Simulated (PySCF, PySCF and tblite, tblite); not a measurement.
# C₅H₁₁BO₃: telling isomers apart by computed NMR, part 3 of 4

PySCF and tblite. Atoms count from 0. Earlier steps stand in the parts before.

## Step 9: Shieldings, isomer B, conformer 1: B3LYP/6-31G*

What the job is given:

```
{"job": {"xc": "B3LYP", "basis": "6-31G*", "kind": "nmr", "pop": false}, "charge": 0, "multiplicity": 1}
C      2.862463     0.516134    -0.793411
O      1.577986     0.708620    -0.239266
C      0.996348    -0.458659     0.265820
C     -0.321251    -0.066092     0.937507
C     -1.299956     0.404991    -0.141541
C     -2.690997     0.667057     0.425884
O     -1.408054    -0.565944    -1.172799
B     -0.392206    -1.402148    -1.430387
O      0.787738    -1.408466    -0.748488
H      3.183671     1.489809    -1.156337
H      3.561760     0.153807    -0.030555
H      2.831638    -0.199502    -1.619513
H      1.684272    -0.935466     0.991065
H     -0.136513     0.729381     1.656892
H     -0.726999    -0.941585     1.447452
H     -0.901562     1.324461    -0.593246
H     -3.090463    -0.242221     0.868492
H     -2.644393     1.443956     1.183870
H     -3.357346     0.983818    -0.371466
H     -0.521285    -2.191271    -2.281608
```

Log:

```text
coarse grid: 16600 points
cycle   1  E = -447.6383484757  dE =  1.310e+00  |g| = 1.005e+00  |ddm| = 4.082e+00
cycle   2  E = -447.4246456542  dE =  2.137e-01  |g| = 1.474e+00  |ddm| = 1.968e+00
cycle   3  E = -447.8297768714  dE = -4.051e-01  |g| = 1.176e-01  |ddm| = 1.238e+00
cycle   4  E = -447.8322036500  dE = -2.427e-03  |g| = 5.339e-02  |ddm| = 1.246e-01
cycle   5  E = -447.8327346795  dE = -5.310e-04  |g| = 1.877e-02  |ddm| = 4.795e-02
cycle   6  E = -447.8327958840  dE = -6.120e-05  |g| = 5.277e-03  |ddm| = 1.642e-02
cycle   7  E = -447.8328017353  dE = -5.851e-06  |g| = 6.007e-04  |ddm| = 4.504e-03
final grid: 159968 points
cycle   8  E = -447.7599567646  dE = -3.644e-05  |g| = 6.753e-03  |ddm| = 2.538e-02
cycle   9  E = -447.7599523439  dE =  4.421e-06  |g| = 8.178e-03  |ddm| = 1.383e-02
cycle  10  E = -447.7599684423  dE = -1.610e-05  |g| = 7.972e-04  |ddm| = 7.152e-03
cycle  11  E = -447.7599685604  dE = -1.180e-07  |g| = 2.121e-04  |ddm| = 8.566e-04
cycle  12  E = -447.7599685678  dE = -7.452e-09  |g| = 7.466e-05  |ddm| = 2.230e-04
cycle  13  E = -447.7599685689  dE = -1.068e-09  |g| = 2.803e-05  |ddm| = 8.015e-05
cycle  14  E = -447.7599685690  dE = -1.430e-10  |g| = 6.987e-06  |ddm| = 2.356e-05
converged SCF energy = -447.7599685690

GIAO shielding tensors (ppm)
atom      isotropic    diamagn.    paramagn.     s11        s22        s33       span
  0 C      138.292     243.097    -104.805    106.905    121.422    186.548     79.644
  1 O      259.805     396.231    -136.426    191.632    267.148    320.635    129.002
  2 C       99.151     240.913    -141.762     79.916     96.510    121.027     41.111
  3 C      151.199     252.033    -100.833    138.453    152.203    162.943     24.490
  4 C      129.766     242.012    -112.247    107.147    119.734    162.416     55.268
  5 C      168.229     248.857     -80.627    153.536    160.889    190.263     36.728
  6 O      195.453     388.337    -192.884     77.668    188.029    320.661    242.993
  7 B       90.074     200.102    -110.028     77.801     89.061    103.359     25.558
  8 O      190.618     391.834    -201.215     56.647    177.562    337.645    280.998
  9 H       28.829      29.098      -0.269     24.903     26.863     34.721      9.819
 10 H       29.249      28.569       0.680     25.532     26.917     35.299      9.767
 11 H       28.437      28.770      -0.333     23.801     27.359     34.150     10.349
 12 H       27.352      30.480      -3.128     25.442     25.700     30.915      5.473
 13 H       30.617      32.583      -1.966     26.923     30.521     34.407      7.484
 14 H       30.942      32.950      -2.008     27.448     30.762     34.615      7.167
 15 H       27.690      31.895      -4.206     24.457     28.038     30.574      6.117
 16 H       31.497      30.355       1.142     28.296     30.209     35.988      7.692
 17 H       31.594      30.212       1.382     27.649     29.936     37.197      9.547
 18 H       30.895      29.335       1.559     27.167     28.787     36.731      9.564
 19 H       28.334      30.860      -2.526     25.132     27.351     32.520      7.388
```

It took 20 s on 1 thread of Arm Neoverse V1, shared host; peak memory 0.83 GiB.

Key values: HOMO -7.45 eV, LUMO 1.36 eV; dipole 2.22 D.

## Step 10: Shieldings, isomer B, conformer 2: B3LYP/6-31G*

What the job is given:

```
{"job": {"xc": "B3LYP", "basis": "6-31G*", "kind": "nmr", "pop": false}, "charge": 0, "multiplicity": 1}
C      3.085172    -0.009540     0.022295
O      1.976361    -0.876667    -0.104069
C      0.741444    -0.232523    -0.053361
C     -0.334828    -1.287097    -0.316586
C     -1.731069    -0.732803    -0.013682
C     -2.209717     0.264209    -1.069505
O     -1.763239    -0.124961     1.267317
B     -0.641574     0.388079     1.806243
O      0.569104     0.383355     1.200615
H      3.099483     0.721501    -0.795065
H      3.061785     0.520006     0.977848
H      3.968255    -0.641831    -0.032310
H      0.711333     0.569143    -0.820309
H     -0.121933    -2.124429     0.350482
H     -0.265006    -1.631274    -1.346893
H     -2.443702    -1.568307     0.031992
H     -1.540629     1.119777    -1.115658
H     -2.250483    -0.213539    -2.044767
H     -3.202345     0.620859    -0.806706
H     -0.713560     0.887726     2.859082
```

Log:

```text
coarse grid: 16600 points
cycle   1  E = -447.6336462043  dE =  1.313e+00  |g| = 1.009e+00  |ddm| = 4.079e+00
cycle   2  E = -447.4167624952  dE =  2.169e-01  |g| = 1.484e+00  |ddm| = 2.031e+00
cycle   3  E = -447.8265128864  dE = -4.098e-01  |g| = 1.159e-01  |ddm| = 1.285e+00
cycle   4  E = -447.8289867302  dE = -2.474e-03  |g| = 4.807e-02  |ddm| = 1.242e-01
cycle   5  E = -447.8294577448  dE = -4.710e-04  |g| = 1.598e-02  |ddm| = 4.568e-02
cycle   6  E = -447.8294991474  dE = -4.140e-05  |g| = 5.907e-03  |ddm| = 1.466e-02
cycle   7  E = -447.8295060811  dE = -6.934e-06  |g| = 5.359e-04  |ddm| = 4.662e-03
final grid: 159968 points
cycle   8  E = -447.7570376615  dE = -3.725e-05  |g| = 7.029e-03  |ddm| = 2.680e-02
cycle   9  E = -447.7570320610  dE =  5.601e-06  |g| = 8.753e-03  |ddm| = 1.419e-02
cycle  10  E = -447.7570500448  dE = -1.798e-05  |g| = 9.823e-04  |ddm| = 7.597e-03
cycle  11  E = -447.7570502293  dE = -1.844e-07  |g| = 2.070e-04  |ddm| = 1.051e-03
cycle  12  E = -447.7570502366  dE = -7.292e-09  |g| = 7.331e-05  |ddm| = 2.236e-04
cycle  13  E = -447.7570502375  dE = -9.430e-10  |g| = 3.222e-05  |ddm| = 8.016e-05
cycle  14  E = -447.7570502377  dE = -1.893e-10  |g| = 6.767e-06  |ddm| = 2.689e-05
converged SCF energy = -447.7570502377

GIAO shielding tensors (ppm)
atom      isotropic    diamagn.    paramagn.     s11        s22        s33       span
  0 C      138.851     243.834    -104.983    106.923    123.349    186.280     79.358
  1 O      269.953     390.866    -120.913    217.338    274.448    318.072    100.735
  2 C      100.308     243.533    -143.225     80.684     96.004    124.237     43.553
  3 C      153.341     250.857     -97.516    146.622    149.277    164.125     17.503
  4 C      126.236     238.576    -112.340    102.601    116.759    159.348     56.748
  5 C      167.412     250.083     -82.671    148.536    163.982    189.719     41.183
  6 O      201.747     389.501    -187.753     83.827    189.502    331.913    248.086
  7 B       90.567     200.309    -109.742     79.337     89.792    102.572     23.235
  8 O      183.135     391.874    -208.739     67.519    168.959    312.926    245.407
  9 H       29.326      29.219       0.107     25.756     27.125     35.096      9.341
 10 H       28.310      28.772      -0.462     23.696     27.165     34.070     10.374
 11 H       28.872      28.530       0.342     24.981     26.866     34.768      9.788
 12 H       27.057      32.713      -5.655     24.360     27.485     29.327      4.967
 13 H       30.508      31.801      -1.294     26.588     30.519     34.415      7.827
 14 H       30.630      32.040      -1.410     27.195     30.387     34.307      7.112
 15 H       28.017      28.862      -0.845     25.628     26.287     32.137      6.509
 16 H       31.163      32.398      -1.235     27.310     31.780     34.399      7.089
 17 H       31.507      30.671       0.836     27.724     29.499     37.299      9.575
 18 H       30.852      29.617       1.235     27.211     28.795     36.549      9.338
 19 H       28.405      31.046      -2.641     25.119     27.494     32.601      7.482
```

Wall time 20 s (1 thread of Arm Neoverse V1, shared host); peak memory 0.83 GiB.

Key values: HOMO -7.44 eV, LUMO 1.35 eV; dipole 2.31 D.

## Step 11: The ensemble, isomer B: properties at B3LYP/6-31G*

What the job is given:

```
{"job": {"study": "conf", "smiles": "CO[C@H]1C[C@H](C)OBO1", "search": {"seed": 3792, "n_embed": 90, "ff_keep": 18, "window": 2.5, "nmax": 6, "temps": [250, 298.15, 350], "t_ref": 298.15, "order": 0.002}, "level": {"nmr": {"xc": "B3LYP", "basis": "6-31G*"}}, "kind": "conf"}, "charge": 0, "multiplicity": 1}
C      2.862463     0.516134    -0.793411
O      1.577986     0.708620    -0.239266
C      0.996348    -0.458659     0.265820
C     -0.321251    -0.066092     0.937507
C     -1.299956     0.404991    -0.141541
C     -2.690997     0.667057     0.425884
O     -1.408054    -0.565944    -1.172799
B     -0.392206    -1.402148    -1.430387
O      0.787738    -1.408466    -0.748488
H      3.183671     1.489809    -1.156337
H      3.561760     0.153807    -0.030555
H      2.831638    -0.199502    -1.619513
H      1.684272    -0.935466     0.991065
H     -0.136513     0.729381     1.656892
H     -0.726999    -0.941585     1.447452
H     -0.901562     1.324461    -0.593246
H     -3.090463    -0.242221     0.868492
H     -2.644393     1.443956     1.183870
H     -3.357346     0.983818    -0.371466
H     -0.521285    -2.191271    -2.281608
```

Log:

```text
conformer  sym    E(xTB)   E(DFT)   G(298.15 K)  weight  dipole/D
    1     C1      0.000    0.000    0.000   0.9466    2.218
    2     C1      1.368    1.717    1.704   0.0534    2.312

mean shielding (ppm) by class
class atoms           250 K   298.15 K      350 K
  0 C  0            138.309    138.322    138.336
  1 O  1            260.123    260.347    260.613
  2 C  2             99.187     99.213     99.243
  3 C  3            151.266    151.314     151.37
  4 C  4            129.655    129.577    129.484
  5 C  5            168.204    168.186    168.164
  6 O  6             195.65    195.789    195.954
  7 B  7             90.089       90.1     90.113
  8 O  8            190.384    190.218    190.022
  9 H  9,10,11       28.838     28.838     28.838
 10 H  12            27.343     27.336     27.329
 11 H  13            30.614     30.611     30.608
 12 H  14            30.932     30.925     30.917
 13 H  15              27.7     27.707     27.716
 14 H  16,17,18      31.324      31.32     31.316
 15 H  19            28.336     28.338      28.34
```

The search (ETKDG and KDG, UFF, GFN2-xTB) embedded 90 structures, kept 16 distinct ones after the force field and 4 after xTB; 2 were carried on (window 2.5 kcal/mol at the search's own energies). Energies: B3LYP/6-31G* with D3(BJ).

The conformers at 298 K:

```csv
no.,group,mirror pair,ΔE xTB,ΔE DFT,ΔG,weight (%),μ (D),C0–O1–C2–O8 (°),"A, B, C (GHz)"
1,C1,no,0.00,0.00,0.00,94.7,2.22,-63,"3.02, 1.22, 1.03"
2,C1,no,1.37,1.72,1.70,5.3,2.31,-63,"3.21, 1.15, 0.98"
```

Energies in kcal/mol. ΔG holds xTB vibrations and rotation, symmetry numbers and mirror pairs.

Weights (%) by temperature:

```csv
no.,250 K,298 K,350 K
1,96.9,94.7,92.0
2,3.1,5.3,8.0
```

Other ways of weighting, at the same temperature:

```csv
scheme,1,2,mean μ (D)
DFT free energy,95,5,2.22
"DFT energy, symmetry counted",95,5,2.22
DFT energy alone,95,5,2.22
"xTB energy, symmetry counted",91,9,2.23
xTB free energy,91,9,2.23
lowest conformer only,100,0,2.22
equal weights,50,50,2.27
```

Shifts against references run at the same level ($^{13}$C TMS 191.9, $^{1}$H TMS 32.51, $^{17}$O H2O 323.1 ppm of shielding), by class of atoms, at 298 K:

```csv
atoms,environment,no. 1,no. 2,average
C2,sp3 carbon bearing two oxygens,92.8,91.6,92.7
C4,sp3 CH bonded to O,62.1,65.7,62.3
C0,methyl carbon bonded to O,53.6,53.1,53.6
C3,sp3 CH2 in a ring,40.7,38.6,40.6
C5,methyl carbon,23.7,24.5,23.7
H12,hydrogen on an sp3 carbon bearing two oxygens,5.15,5.45,5.17
H15,hydrogen on an sp3 CH bonded to O,4.82,4.49,4.80
H19,"hydrogen on a boron bonded to 2 O, in a 6-membered ring",4.17,4.10,4.17
"H9, H10, H11",hydrogen on a methyl carbon bonded to O,3.67,3.67,3.67
H13,hydrogen on an sp3 CH2 in a ring,1.89,2.00,1.89
H14,hydrogen on an sp3 CH2 in a ring,1.56,1.88,1.58
"H16, H17, H18",hydrogen on a methyl carbon,1.18,1.33,1.19
O8,"oxygen bonded to C, B, in a 6-membered ring",132.5,140.0,132.9
O6,"oxygen bonded to C, B, in a 6-membered ring",127.7,121.4,127.4
O1,ether oxygen,63.3,53.2,62.8
B7,"boron bonded to 2 O, H, in a 6-membered ring",90.1 (σ),90.6 (σ),90.1 (σ)
```

Effective distances for nuclear Overhauser effects, ⟨r⁻⁶⟩^(−1/6) over all pairs of two classes (Å): H13···H14 1.78; H12···H14 2.45; H13···H15 2.45; H12···H13 2.57; H15···H16 2.60; H9···H12 2.73; H14···H16 2.87; H14···H15 3.01.

## Step 12: Shieldings, isomer B, conformer 1: PW91/6-31G*

What the job is given:

```
{"job": {"xc": "PW91", "basis": "6-31G*", "grid": 3, "kind": "nmr", "pop": false}, "charge": 0, "multiplicity": 1}
C      2.862463     0.516134    -0.793411
O      1.577986     0.708620    -0.239266
C      0.996348    -0.458659     0.265820
C     -0.321251    -0.066092     0.937507
C     -1.299956     0.404991    -0.141541
C     -2.690997     0.667057     0.425884
O     -1.408054    -0.565944    -1.172799
B     -0.392206    -1.402148    -1.430387
O      0.787738    -1.408466    -0.748488
H      3.183671     1.489809    -1.156337
H      3.561760     0.153807    -0.030555
H      2.831638    -0.199502    -1.619513
H      1.684272    -0.935466     0.991065
H     -0.136513     0.729381     1.656892
H     -0.726999    -0.941585     1.447452
H     -0.901562     1.324461    -0.593246
H     -3.090463    -0.242221     0.868492
H     -2.644393     1.443956     1.183870
H     -3.357346     0.983818    -0.371466
H     -0.521285    -2.191271    -2.281608
```

Log:

```text
coarse grid: 16600 points
cycle   1  E = -447.4328769339  dE =  1.135e+00  |g| = 1.083e+00  |ddm| = 4.154e+00
cycle   2  E = -446.9103390191  dE =  5.225e-01  |g| = 1.952e+00  |ddm| = 2.864e+00
cycle   3  E = -447.6604771519  dE = -7.501e-01  |g| = 2.157e-01  |ddm| = 2.016e+00
cycle   4  E = -447.6692000473  dE = -8.723e-03  |g| = 9.266e-02  |ddm| = 2.392e-01
cycle   5  E = -447.6706444334  dE = -1.444e-03  |g| = 4.098e-02  |ddm| = 9.085e-02
cycle   6  E = -447.6709461588  dE = -3.017e-04  |g| = 1.147e-02  |ddm| = 3.806e-02
cycle   7  E = -447.6709745335  dE = -2.837e-05  |g| = 1.820e-03  |ddm| = 1.122e-02
cycle   8  E = -447.6709753627  dE = -8.292e-07  |g| = 4.845e-04  |ddm| = 2.579e-03
final grid: 234776 points
cycle   9  E = -447.5728023006  dE = -3.578e-05  |g| = 1.568e-02  |ddm| = 3.720e-02
cycle  10  E = -447.5727043117  dE =  9.799e-05  |g| = 2.711e-02  |ddm| = 3.385e-02
cycle  11  E = -447.5728557275  dE = -1.514e-04  |g| = 3.087e-03  |ddm| = 2.144e-02
cycle  12  E = -447.5728577805  dE = -2.053e-06  |g| = 6.076e-04  |ddm| = 3.465e-03
cycle  13  E = -447.5728578470  dE = -6.657e-08  |g| = 2.494e-04  |ddm| = 6.861e-04
cycle  14  E = -447.5728578589  dE = -1.188e-08  |g| = 4.617e-05  |ddm| = 2.178e-04
cycle  15  E = -447.5728578594  dE = -4.738e-10  |g| = 1.177e-05  |ddm| = 5.160e-05
converged SCF energy = -447.5728578594

GIAO shielding tensors (ppm)
atom      isotropic    diamagn.    paramagn.     s11        s22        s33       span
  0 C      136.919     244.543    -107.624    104.370    119.711    186.676     82.306
  1 O      250.309     395.066    -144.757    179.358    258.222    313.345    133.987
  2 C       96.939     242.360    -145.421     75.944     94.603    120.270     44.326
  3 C      150.694     252.786    -102.092    137.314    152.030    162.738     25.424
  4 C      128.205     243.076    -114.871    104.877    118.070    161.667     56.790
  5 C      168.053     249.740     -81.687    153.408    160.294    190.457     37.048
  6 O      183.059     386.964    -203.904     62.141    171.661    315.377    253.236
  7 B       88.594     201.534    -112.940     74.996     88.456    102.329     27.332
  8 O      178.689     390.678    -211.989     42.423    160.443    333.202    290.779
  9 H       28.646      29.143      -0.498     24.824     26.678     34.435      9.612
 10 H       29.041      28.546       0.495     25.332     26.704     35.086      9.754
 11 H       28.211      28.793      -0.582     23.581     27.089     33.964     10.383
 12 H       27.046      30.388      -3.342     25.028     25.526     30.585      5.558
 13 H       30.372      32.515      -2.143     26.730     30.287     34.100      7.370
 14 H       30.723      32.868      -2.145     27.238     30.534     34.396      7.157
 15 H       27.396      31.829      -4.432     24.131     27.768     30.290      6.159
 16 H       31.360      30.328       1.033     28.187     30.042     35.852      7.664
 17 H       31.406      30.165       1.241     27.458     29.754     37.005      9.548
 18 H       30.747      29.300       1.446     27.042     28.612     36.587      9.545
 19 H       28.046      30.705      -2.659     24.963     27.114     32.062      7.099
```

Run time: 40 s. Hardware: 1 thread of Arm Neoverse V1, shared host; peak memory 0.62 GiB.

In short: HOMO -6.10 eV, LUMO 0.47 eV; dipole 2.22 D.

## Step 13: Single-point energy, isomer B, conformer 1: LC-wPBE/6-31+G*

The job, as its differences from that of step 12:

```diff
@@ -1,2 +1,2 @@
-{"job": {"xc": "PW91", "basis": "6-31G*", "grid": 3, "kind": "nmr", "pop": false}, "charge": 0, "multiplicity": 1}
+{"job": {"xc": "LC-wPBE", "basis": "6-31+G*", "kind": "sp"}, "charge": 0, "multiplicity": 1}
 C      2.862463     0.516134    -0.793411
```

Log:

```text
coarse grid: 16600 points
cycle   1  E = -447.4142369963  dE =  1.904e+00  |g| = 9.553e-01  |ddm| = 4.832e+00
cycle   2  E = -447.4412737985  dE = -2.704e-02  |g| = 9.613e-01  |ddm| = 2.348e+00
cycle   3  E = -447.6000947627  dE = -1.588e-01  |g| = 6.053e-02  |ddm| = 1.282e+00
cycle   4  E = -447.6010423467  dE = -9.476e-04  |g| = 3.236e-02  |ddm| = 2.018e-01
cycle   5  E = -447.6012640567  dE = -2.217e-04  |g| = 1.076e-02  |ddm| = 6.422e-02
cycle   6  E = -447.6012846227  dE = -2.057e-05  |g| = 3.245e-03  |ddm| = 1.891e-02
cycle   7  E = -447.6012880052  dE = -3.382e-06  |g| = 6.571e-04  |ddm| = 6.949e-03
final grid: 159968 points
cycle   8  E = -447.4984542402  dE = -6.017e-05  |g| = 5.584e-03  |ddm| = 8.314e-02
cycle   9  E = -447.4984581532  dE = -3.913e-06  |g| = 4.617e-03  |ddm| = 1.372e-02
cycle  10  E = -447.4984620559  dE = -3.903e-06  |g| = 6.434e-04  |ddm| = 5.631e-03
cycle  11  E = -447.4984621601  dE = -1.043e-07  |g| = 2.733e-04  |ddm| = 1.162e-03
cycle  12  E = -447.4984621649  dE = -4.743e-09  |g| = 6.446e-05  |ddm| = 6.040e-04
cycle  13  E = -447.4984621658  dE = -9.029e-10  |g| = 2.491e-05  |ddm| = 1.298e-04
converged SCF energy = -447.4984621658
```

It took 35 s on 1 thread of Arm Neoverse V1, shared host; peak memory 0.77 GiB.

Key values: HOMO -10.79 eV, LUMO 1.65 eV; dipole 2.39 D.

(Part 3 of 4 ends here.)
